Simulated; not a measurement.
**ZrNbTe3: from a guess to a relaxed structure**

The task: take a trial cell of ZrNbTe3 to zero force and stress.

Computed with an electronic-structure code (DFT PBE, scalar-relativistic, plane waves, PAW, unless a step's input says otherwise).

### Step 1. The starting structure

It takes space group R-3m (No. 166, trigonal). The conventional cell has a = 5.237 Å, b = 5.237 Å, c = 20.796 Å, α = 90.00°, β = 90.00°, γ = 120.00°. Zr (site symmetry -3m) is surrounded by 6 Te at 3.78 Å. Nb (site symmetry -3m) has 6 Te at 2.62 Å as nearest neighbours. Te (site symmetry 2/m) has 4 Te at 2.62 Å and 2 Nb at 2.62 Å and 2 Zr at 3.78 Å as nearest neighbours.

Structure file:

```xyz
5
Lattice="2.6184 1.5118 6.9321 -2.6184 1.5118 6.9321 0.0000 -3.0235 6.9321" Properties=species:S:1:pos:R:3 pbc="T T T"
Zr    0.0000    0.0000   10.3982
Nb    0.0000    0.0000    0.0000
Te    0.0000    1.5118    6.9321
Te   -1.3092   -0.7559    6.9321
Te    1.3092   -0.7559    6.9321
```

A structure generator made this guess: random cell by space group and Wyckoff sites (R-3m, No. 166). Lengths come from tabulated atomic sizes and are only a guess.

### Step 2. The guess as it stands, on a coarse mesh

File input.yaml:

```yaml
crystal:
  lattice:
    - [2.61842917, 1.51175078, 6.93210131]
    - [-2.61842917, 1.51175078, 6.93210131]
    - [0.0, -3.02350157, 6.93210131]
  atoms:
    - { symbol: Zr, position: [0.5, 0.5, 0.5] }
    - { symbol: Nb, position: [0.0, 0.0, 0.0] }
    - { symbol: Te, position: [0.5, 0.5, 0.0] }
    - { symbol: Te, position: [0.0, 0.5, 0.5] }
    - { symbol: Te, position: [0.5, 0.0, 0.5] }
basis:
  ecutwfc: 420
kpoints:
  mp_grid: { grid: [6, 6, 6] }
hamiltonian:
  xc: pbe
scf:
  occupations: { method: gaussian, width: 0.1 }
  lower_state_search: "off"
output:
  forces: true
  stress: true
  eigenvalues: true
```

On the command line:

```bash
$ dft run input.yaml --threads 1 --pin off --max-ram 2560MiB --backend cpu --events-out ev --progress --plain --runs-dir out
```

What it wrote, cut to the lines that bear on the results:

```text
[...]
SCF converged after 8 iterations
Free energy (F): -29663.169903 eV
[...]
E sigma→0 (E₀):  -29663.151986 eV
Entropy (-TS):   -0.035833 eV (-7.167 meV/atom)
Fermi energy:    9.734346 eV
[...]
--- Forces (eV/Å), atoms counted from 1 ---
  atom   1  Zr    -0.00000000     0.00000000    -0.00000000
  atom   2  Nb     0.00000000     0.00000000    -0.00000000
  atom   3  Te     0.00000000     0.00000000     0.00000000
  atom   4  Te    -0.00000000     0.00000000     0.00000000
  atom   5  Te    -0.00000000     0.00000000     0.00000000
[...]
--- Stress (GPa, compression-positive) ---
       41.676339       0.000000       0.000000
        0.000000      41.676339       0.000000
        0.000000       0.000000     -10.313251
  P = ⅓ Tr σ = 24.3465 GPa (243.465 kbar)
--- Band table (eV; the first three rows and the last of 32) ---
[...]
```

Wall time 4.1 s (1 thread of AMD EPYC 9R45 (Zen 5), shared host); peak memory 0.59 GiB.

The probe gives pressure 24.3 GPa, largest force 0.00 eV/Å, gap on this mesh none (metal). A guess like this is first relaxed loosely on the coarse mesh.

(Part 1 of 3 ends here.)
